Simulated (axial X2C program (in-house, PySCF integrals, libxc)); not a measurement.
**All-electron X2C curves of AtBe**

Aim: find the lowest determinant of AtBe, scan the bond at several levels and fit the constants, once spin-free and once with spin–orbit coupling.

Program: an in-house X2C program for linear molecules on PySCF integrals. Level of theory: all-electron X2C, At dyall-cv3z, Be dyall-cv3z. These are calculated values, not measurements.

**1. Input**

task.json reads:

```json
{"zs": [85, 4], "q": 0, "bas": ["dyall-cv3z", "dyall-cv3z"], "levels": ["PBE0", "HF", "TPSSh"], "cc": true, "r0": 2.49, "thr": -1.0, "nmax": 90, "npts": 10, "nst": 2, "ntry": 6}
```

Keys: zs atomic numbers; q charge; bas basis sets; levels methods (HF also brings MP2); cc coupled cluster on or off; r0 starting distance in Å; thr threshold in hartree for freezing inner shells (an s shell follows its p shell); nmax most natural virtual spinors; npts points asked for on the curve; nst determinants followed; ntry starts of the search.

Run with:

```bash
$ python so2c.py task.json out
```

Spin-free means the one-electron spin-free X2C Hamiltonian; two-component (2c) means X2C with spin–orbit coupling and atomic mean-field two-electron Coulomb and Gaunt terms. Basis: At dyall-cv3z contracted to [12s14p10d5f1g], Be dyall-cv3z contracted to [8s8p3d1f]; Gaussian nuclei, density fitting. Masses: At 209.987 u, Be 9.012 u.

Notation: σ, π±, δ± give the projection m of an orbital's angular momentum (0, ±1, ±2), α and β its spin, Λ and M_S the sums; ω is the projection of a spinor's total angular momentum and Ω the sum. Logs are in hartree.

The results follow Hamiltonian by Hamiltonian and level by level.

**2. State search with PBE0**

PBE0 moves the distance from 2.490 Å to 2.302 Å and compares determinants there.

Spin-free determinants:

```json
{"ΔE (eV)": "0.00", "state": "M_S = 1/2, Λ = 0", "open shells": "beyond closed shells: σα"}
{"ΔE (eV)": "2.81", "state": "M_S = 1/2, Λ = 1", "open shells": "beyond closed shells: π+α"}
{"ΔE (eV)": "3.87", "state": "M_S = 1/2, Λ = 1", "open shells": "beyond closed shells: π+α, π+β, π-α"}
{"ΔE (eV)": "4.75", "state": "M_S = 3/2, Λ = 0", "open shells": "beyond closed shells: σα, π+α, π+β, 2 × π-α"}
{"ΔE (eV)": "4.75", "state": "M_S = 3/2, Λ = 2", "open shells": "beyond closed shells: σα, 2 × π+α, π+β, π-α"}
{"ΔE (eV)": "4.87", "state": "M_S = 1/2, Λ = 2", "open shells": "beyond closed shells: σα, 2 × π+α, π+β, π-β"}
```

Two-component determinants:

| ΔE (eV) | state | open shells |
| --- | --- | --- |
| 0.00 | Ω = 1/2 | excess of +ω over −ω: ω = 1/2 |
| 2.77 | Ω = 3/2 | excess of +ω over −ω: ω = 3/2 |
| 3.07 | Ω = 3/2 | excess of +ω over −ω: ω = 3/2 |
| 4.01 | Ω = 7/2 | excess of +ω over −ω: ω = 1/2, 2 × ω = 3/2 |
| 4.67 | Ω = 1/2 | excess of +ω over −ω: 2 × ω = -1/2, ω = 3/2 |
| 4.74 | Ω = 5/2 | excess of +ω over −ω: 2 × ω = 1/2, ω = 3/2 |
| 4.79 | Ω = 5/2 | excess of +ω over −ω: ω = -1/2, 2 × ω = 3/2 |

**3. PBE0, spin-free**

State followed: M_S = 1/2, Λ = 0 (beyond closed shells: σα). The scan is laid around 2.302 Å, a first estimate of the minimum, and this SCF restarts from the orbitals of the search.

The SCF at the reference distance of 2.302 Å:

```text
spin-free X2C-1e  PBE0
basis functions 202  fitting functions 1068  grid points 5080
iter        total energy     max residual
   1     -22888.395758612     3.45e-05
   2     -22888.395758622     2.36e-05
   3     -22888.395758625     4.12e-06
converged
one-electron -31396.20964369  Coulomb 8853.46026415  exact exchange -104.37479409  xc functional -319.42981771  nuclear repulsion 78.15823272
```

Along the bond, energies from the lowest point:

```tsv
R (Å)	E (eV)	μ (D)	HOMO (eV)	LUMO (eV)	iterations
2.003	0.5104	-0.63	-5.70	-1.89	31
2.095	0.1898	-0.30	-5.84	-2.03	25
2.164	0.0597	-0.03	-5.95	-2.16	20
2.233	0.0020	0.25	-6.05	-2.29	14
2.302	0.0000	0.53	-6.16	-2.43	3
2.383	0.0513	0.87	-6.28	-2.60	17
2.463	0.1455	1.21	-6.39	-2.77	15
2.567	0.3092	1.65	-6.53	-3.00	16
2.693	0.5493	2.17	-6.67	-3.28	15
2.877	0.9281	2.84	-6.84	-3.66	17
```

Dipoles are positive if Be is the positive end.

Outer orbitals at the reference distance:

| symmetry | occupied | ε (eV) | atomic character |
| --- | --- | --- | --- |
| σα | yes | -21.01 | 81% At s, 10% Be p, 5% Be s |
| σβ | yes | -20.93 | 81% At s, 10% Be p, 5% Be s |
| σα | yes | -9.76 | 64% At p, 27% Be s, 4% Be p |
| σβ | yes | -9.45 | 67% At p, 19% Be s, 9% Be p |
| π-α | yes | -7.65 | 87% At p, 10% Be p, 3% Be d |
| π+α | yes | -7.65 | 87% At p, 10% Be p, 3% Be d |
| π-β | yes | -7.62 | 88% At p, 8% Be p, 3% Be d |
| π+β | yes | -7.62 | 88% At p, 8% Be p, 3% Be d |
| σα | yes | -6.16 | 46% Be s, 41% Be p, 10% At p |
| σβ | no | -2.43 | 63% Be s, 21% Be p, 7% At p |
| π+α | no | -1.55 | 84% Be p, 8% At p, 6% At d |
| π-α | no | -1.55 | 84% Be p, 8% At p, 6% At d |
| π+β | no | -0.65 | 84% Be p, 8% At d, 8% At p |

PBE0 fields in the half plane through the axis: z from -2.4 to 4.5 Å across, distance from the axis 0.15 to 2.25 Å upwards; At lies at z = 0 and Be at z = 2.302 Å; the ELF is damped to zero where the density is low.

log10 density (e/bohr³). Ten even steps from '0' (-4.26 ) to '9' (1.99 ):
```
000112222222211111111000
001122233332222222211110
011223333333332222222111
112233444444333333322211
122334455544443333333221
123344556555444444433221
123345677765444444443322
123445689865544675443322
```

ELF. Ten even steps from '0' (0.00 ) to '9' (1.00 ):
```
000012344432100012321000
000134566554211135776410
001346677765432258999851
002467777776543469999985
013567655566665479999998
013566433335775117999999
024664366634781001999999
024664535353770991899999
```

Re = 2.269 Å, ωe = 566 cm⁻¹, ωexe = 2.84 cm⁻¹, Be = 0.3788 cm⁻¹, De = 2.59 eV, μ = 0.40 D.

**4. HF, spin-free**

Output at 2.302 Å:

```text
spin-free X2C-1e  HF
basis functions 202  fitting functions 1068  grid points 5080
iter        total energy     max residual
   1     -22882.090323195     6.97e-01
   2     -22882.121827799     1.26e-02
   3     -22882.122643082     1.64e-02
   4     -22882.122807254     3.79e-03
   5     -22882.122834617     7.22e-04
   6     -22882.122837934     4.43e-04
   7     -22882.122838244     7.06e-05
   8     -22882.122838332     8.70e-05
   9     -22882.122838352     4.76e-05
  10     -22882.122838356     5.33e-06
  11     -22882.122838356     4.70e-06
  12     -22882.122838356     1.74e-06
converged
one-electron -31396.33002510  Coulomb 8853.67405182  exact exchange -417.62509779  xc functional 0.00000000  nuclear repulsion 78.15823272
```

Re = 2.290 Å, ωe = 566 cm⁻¹, ωexe = 2.7 cm⁻¹, Be = 0.3721 cm⁻¹, De = 2.01 eV, μ = 0.88 D.

**5. TPSSh, spin-free**

Output at 2.302 Å:

```text
spin-free X2C-1e  TPSSh
basis functions 202  fitting functions 1068  grid points 5080
iter        total energy     max residual
   1     -22887.754344674     1.68e-01
   2     -22887.755513372     8.85e-03
   3     -22887.755773384     3.02e-02
   4     -22887.755887030     2.63e-03
   5     -22887.755901771     6.26e-03
   6     -22887.755913895     1.19e-03
   7     -22887.755914264     1.72e-04
   8     -22887.755914314     8.31e-05
   9     -22887.755914317     1.77e-05
converged
one-electron -31394.48589426  Coulomb 8851.70250503  exact exchange -41.74615879  xc functional -381.38459901  nuclear repulsion 78.15823272
```

Re = 2.283 Å, ωe = 552 cm⁻¹, ωexe = 2.9 cm⁻¹, Be = 0.3744 cm⁻¹, De = 2.54 eV, μ = 0.32 D.

**6. Correlated methods, spin-free**

Correlated methods: 9 electrons correlated (frozen shells, counted by type: At 5 s, 4 p, 3 d, 1 f; Be 1 s), 211 virtual spinors in MP2, 90 natural virtuals in coupled cluster.

Output of the correlated part at 2.302 Å:

```text
correlated 9  virtual 211  natural virtual 90  E(MP2) -0.147547998  MP2 remainder -0.003341366
iter   CCSD correlation   residual
   1     -0.155059180   9.01e-02
   2     -0.159406172   3.59e-02
   3     -0.160202714   1.47e-02
   4     -0.160270301   6.01e-03
   5     -0.160302568   1.64e-03
   6     -0.160300809   4.91e-04
   7     -0.160302049   1.51e-04
   8     -0.160302167   4.80e-05
   9     -0.160302039   1.91e-05
  10     -0.160302138   7.45e-06
  11     -0.160302156   2.43e-06
(T) -0.007166927  T1 0.0227  D1 0.0325  max T2 0.045
```

T1 in the output is the amplitude norm over the root of the electron number; divide by √2 for the Lee–Taylor value.

MP2: Re = 2.272 Å, ωe = 580 cm⁻¹, Be = 0.3779 cm⁻¹, De = 2.44 eV.

CCSD: Re = 2.276 Å, ωe = 573 cm⁻¹, ωexe = 3.05 cm⁻¹, Be = 0.3767 cm⁻¹, De = 1.99 eV. T1 at Re = 0.016 (Lee–Taylor, the printed value over √2).

CCSD(T): Re = 2.276 Å, ωe = 572 cm⁻¹, ωexe = 2.99 cm⁻¹, Be = 0.3765 cm⁻¹, De = 2.10 eV. T1 at Re = 0.016 (Lee–Taylor, the printed value over √2).

**7. The spin-free curves together**

Energy (eV) of the followed determinant, spin-free, from each level's lowest point:

```tsv
R (Å)	PBE0	HF	MP2	CCSD	CCSD(T)	TPSSh
2.003	0.510	0.608	0.546	n/a	n/a	0.549
2.095	0.190	0.247	0.206	0.212	0.213	0.217
2.164	0.060	0.094	0.067	0.072	0.072	0.078
2.233	0.002	0.017	0.004	0.007	0.007	0.011
2.302	0.000	0.000	0.000	0.000	0.000	0.000
2.383	0.051	0.039	0.052	0.049	0.048	0.041
2.463	0.145	0.124	0.151	0.142	0.141	0.124
2.567	0.309	0.281	0.324	0.305	0.304	0.274
2.693	0.549	0.518	0.583	n/a	n/a	0.498
2.877	0.928	0.893	1.011	n/a	n/a	0.855
```

**8. PBE0, 2c**

State followed: Ω = 1/2 (excess of +ω over −ω: ω = 1/2). The scan is laid around 2.302 Å, a first estimate of the minimum, and this SCF restarts from the orbitals of the search.

The SCF at the reference distance of 2.302 Å:

```text
two-component X2C + atomic mean field  PBE0
basis functions 202  fitting functions 1068  grid points 5080
iter        total energy     max residual
   1     -22899.424537546     2.71e-05
   2     -22899.424537547     1.61e-06
converged
one-electron -31382.28627319  Coulomb 8851.63882534  exact exchange -104.38659745  xc functional -319.57769886  nuclear repulsion 78.15823272  atomic mean-field constant -22.97102610
```

Along the bond, energies from the lowest point:

```tsv
R (Å)	E (eV)	μ (D)	HOMO (eV)	LUMO (eV)	iterations
2.003	0.5695	-0.81	-5.61	-1.91	34
2.095	0.2342	-0.50	-5.73	-2.05	26
2.164	0.0908	-0.26	-5.81	-2.17	23
2.233	0.0183	-0.02	-5.89	-2.29	16
2.302	0.0000	0.23	-5.97	-2.42	2
2.383	0.0306	0.52	-6.05	-2.57	18
2.463	0.1024	0.81	-6.12	-2.73	15
2.567	0.2350	1.16	-6.19	-2.93	15
2.693	0.4331	1.54	-6.25	-3.18	16
2.877	0.7421	1.97	-6.24	-3.50	17
```

Dipoles are positive if Be is the positive end.

Outer spinors at the reference distance:

| ω | occupied | ε (eV) | atomic character | λ mixture |
| --- | --- | --- | --- | --- |
| 1/2 | yes | -21.02 | 81% At s, 10% Be p, 5% Be s | 100% σ |
| -1/2 | yes | -20.94 | 81% At s, 10% Be p, 5% Be s | 100% σ |
| 1/2 | yes | -10.61 | 78% At p, 13% Be s, 5% Be p | 69% σ, 31% π |
| -1/2 | yes | -10.47 | 80% At p, 9% Be s, 7% Be p | 64% σ, 36% π |
| 1/2 | yes | -8.17 | 72% At p, 20% Be s, 5% Be p | 63% π, 37% σ |
| -1/2 | yes | -7.95 | 76% At p, 12% Be s, 8% Be p | 62% π, 38% σ |
| 3/2 | yes | -6.87 | 84% At p, 13% Be p, 3% Be d | 100% π |
| -3/2 | yes | -6.85 | 86% At p, 11% Be p, 3% Be d | 100% π |
| 1/2 | yes | -5.97 | 41% Be p, 40% Be s, 16% At p | 94% σ, 6% π |
| -1/2 | no | -2.42 | 61% Be s, 22% Be p, 8% At p | 97% σ, 3% π |
| -1/2 | no | -1.56 | 86% Be p, 6% At p, 6% At d | 98% π, 2% σ |
| 3/2 | no | -1.43 | 81% Be p, 11% At p, 6% At d | 100% π |
| 1/2 | no | -0.72 | 86% Be p, 7% At d, 6% At p | 99% π, 1% σ |

PBE0 fields in the half plane through the axis: z from -2.4 to 4.5 Å across, distance from the axis 0.15 to 2.25 Å upwards; At lies at z = 0 and Be at z = 2.302 Å; the ELF is damped to zero where the density is low.

log10 density (e/bohr³). Ten even steps from ' ' (-4.24 ) to '@' (1.99 ):
```
      ....::::::::::::::::................      
    ....::::::--------::::::::::::::::........  
  ....::::------------------::::::::::::::......
....::::----============--------------::::::....
..::::----====++++++========--------------::::..
..::::--====++++**++++==============------::::..
..::----==++**######**++================----::::
..::--====++**%%@@%%**++++====**##++====----::::
```

ELF. Ten even steps from '0' (0.00 ) to '9' (1.00 ):
```
000012344332100012321000
000134556543211135776410
001346677665432358999851
002456777766544469999985
013567655566665479999998
013566433335775117999999
024564366634781001999999
024664535353670991799999
```

Re = 2.295 Å, ωe = 531 cm⁻¹, ωexe = 3.19 cm⁻¹, Be = 0.3705 cm⁻¹, De = 1.83 eV, μ = 0.20 D.

**9. HF, 2c**

The SCF at the reference distance of 2.302 Å:

```text
two-component X2C + atomic mean field  HF
basis functions 202  fitting functions 1068  grid points 5080
iter        total energy     max residual
   1     -22893.006631024     1.16e+00
   2     -22893.038188153     1.21e-02
   3     -22893.039033425     2.72e-02
   4     -22893.039210656     6.76e-03
   5     -22893.039242576     1.36e-03
   6     -22893.039246475     7.69e-04
   7     -22893.039246867     9.34e-05
   8     -22893.039246986     1.51e-04
   9     -22893.039247012     7.96e-05
  10     -22893.039247018     7.27e-06
  11     -22893.039247020     1.42e-05
  12     -22893.039247020     5.03e-06
  13     -22893.039247020     4.97e-07
converged
one-electron -31382.40893029  Coulomb 8851.85230077  exact exchange -417.66982412  xc functional 0.00000000  nuclear repulsion 78.15823272  atomic mean-field constant -22.97102610
```

Re = 2.312 Å, ωe = 535 cm⁻¹, ωexe = 3.13 cm⁻¹, Be = 0.3649 cm⁻¹, De = 1.22 eV, μ = 0.70 D.

**10. TPSSh, 2c**

Output at 2.302 Å:

```text
two-component X2C + atomic mean field  TPSSh
basis functions 202  fitting functions 1068  grid points 5080
iter        total energy     max residual
   1     -22898.759626779     1.62e-01
   2     -22898.760808914     8.83e-03
   3     -22898.761144389     2.75e-02
   4     -22898.761253184     3.13e-03
   5     -22898.761279439     5.66e-03
   6     -22898.761289821     1.51e-03
   7     -22898.761290738     1.66e-04
   8     -22898.761290810     9.78e-05
   9     -22898.761290811     1.26e-05
converged
one-electron -31380.55980076  Coulomb 8849.87842030  exact exchange -41.75089096  xc functional -381.51622602  nuclear repulsion 78.15823272  atomic mean-field constant -22.97102610
```

Re = 2.310 Å, ωe = 516 cm⁻¹, ωexe = 3.22 cm⁻¹, Be = 0.3657 cm⁻¹, De = 1.83 eV, μ = 0.12 D.

**11. MP2 and beyond, 2c**

Correlated methods: 9 electrons correlated (frozen shells, counted by type: At 5 s, 4 p, 3 d, 1 f; Be 1 s), 211 virtual spinors in MP2, 90 natural virtuals in coupled cluster.

Output of the correlated part at 2.302 Å:

```text
correlated 9  virtual 211  natural virtual 90  E(MP2) -0.145028709  MP2 remainder -0.003495039
iter   CCSD correlation   residual
   1     -0.152525278   8.91e-02
   2     -0.156871117   3.59e-02
   3     -0.157587282   1.48e-02
   4     -0.157668245   6.49e-03
   5     -0.157703296   1.96e-03
   6     -0.157701994   6.64e-04
   7     -0.157703975   2.46e-04
   8     -0.157703816   9.38e-05
   9     -0.157703675   4.13e-05
  10     -0.157703869   1.66e-05
  11     -0.157703966   6.98e-06
  12     -0.157703998   2.78e-06
  13     -0.157704003   1.20e-06
(T) -0.006811445  T1 0.0223  D1 0.0339  max T2 0.048
```

MP2: Re = 2.292 Å, ωe = 553 cm⁻¹, Be = 0.3714 cm⁻¹, De = 1.68 eV.

CCSD: Re = 2.299 Å, ωe = 537 cm⁻¹, ωexe = 3.51 cm⁻¹, Be = 0.369 cm⁻¹, De = 1.25 eV. T1 at Re = 0.016 (Lee–Taylor, the printed value over √2).

CCSD(T): Re = 2.300 Å, ωe = 537 cm⁻¹, ωexe = 3.45 cm⁻¹, Be = 0.3689 cm⁻¹, De = 1.35 eV. T1 at Re = 0.016 (Lee–Taylor, the printed value over √2).

**12. The 2c curves together**

Energy (eV) of the followed determinant, 2c, from each level's lowest point:

```tsv
R (Å)	PBE0	HF	MP2	CCSD	CCSD(T)	TPSSh
2.003	0.569	0.659	0.596	n/a	n/a	0.608
2.095	0.234	0.286	0.244	0.253	0.254	0.261
2.164	0.091	0.121	0.094	0.101	0.101	0.109
2.233	0.018	0.031	0.018	0.022	0.022	0.027
2.302	0.000	0.000	0.000	0.000	0.000	0.000
2.383	0.031	0.020	0.035	0.029	0.028	0.020
2.463	0.102	0.085	0.115	0.099	0.099	0.082
2.567	0.235	0.214	0.264	0.231	0.231	0.201
2.693	0.433	0.408	0.494	n/a	n/a	0.385
2.877	0.742	0.696	0.881	n/a	n/a	0.677
```

The whole job took 3.1 min on 1 thread of Arm Neoverse V1, shared host; peak memory 0.62 GiB.

**13. Results**

Lowest determinant that the search found at its distance, spin-free: M_S = 1/2, Λ = 0 (beyond closed shells: σα).

Lowest determinant that the search found at its distance, 2c: Ω = 1/2 (excess of +ω over −ω: ω = 1/2).

```tsv
Hamiltonian	level	Re (Å)	ωe (cm⁻¹)	De (eV)	μ (D)
spin-free	PBE0	2.269	566	2.59	0.40
spin-free	HF	2.290	566	2.01	0.88
spin-free	MP2	2.272	580	2.44	n/a
spin-free	CCSD	2.276	573	1.99	n/a
spin-free	CCSD(T)	2.276	572	2.10	n/a
spin-free	TPSSh	2.283	552	2.54	0.32
2c	PBE0	2.295	531	1.83	0.20
2c	HF	2.312	535	1.22	0.70
2c	MP2	2.292	553	1.68	n/a
2c	CCSD	2.299	537	1.25	n/a
2c	CCSD(T)	2.300	537	1.35	n/a
2c	TPSSh	2.310	516	1.83	0.12
```

Dipoles are positive if Be is the positive end.

Time per point (s) on 1 thread of Arm Neoverse V1, shared host (2c runs; CCSD comes with the CCSD(T) run); the times are rough: PBE0 1.6, HF 1.4, MP2 1.5, CCSD(T) 4.6, TPSSh 2.3.

At CCSD(T), going from spin-free to two-component changes Re by +23 mÅ, ωe by -6.1 %; at least one of these shifts is too large to ignore. De moves by -0.75 eV; both De rest on single-determinant atoms, which can miss part of an open shell's spin–orbit lowering.

De refers to At + Be, each in the lowest determinant found, which need not be this curve's own limit. Each curve is one determinant whose occupation by symmetry is held fixed; it was picked as the lowest of a PBE0 search that is not exhaustive. De is counted from the lowest determinant-based energies of the atoms at the same level, without counterpoise correction. Density functionals use the spin component along the axis (collinear). Coupled cluster ran in a truncated set of natural virtual spinors; the MP2 energy of the rest was added. The meta-GGAs lack a current-density term, which matters for open shells with orbital currents, atoms included. With the outer-core shells frozen, correlated bond lengths of heavy atoms tend to come out a few hundredths of an ångström too long.
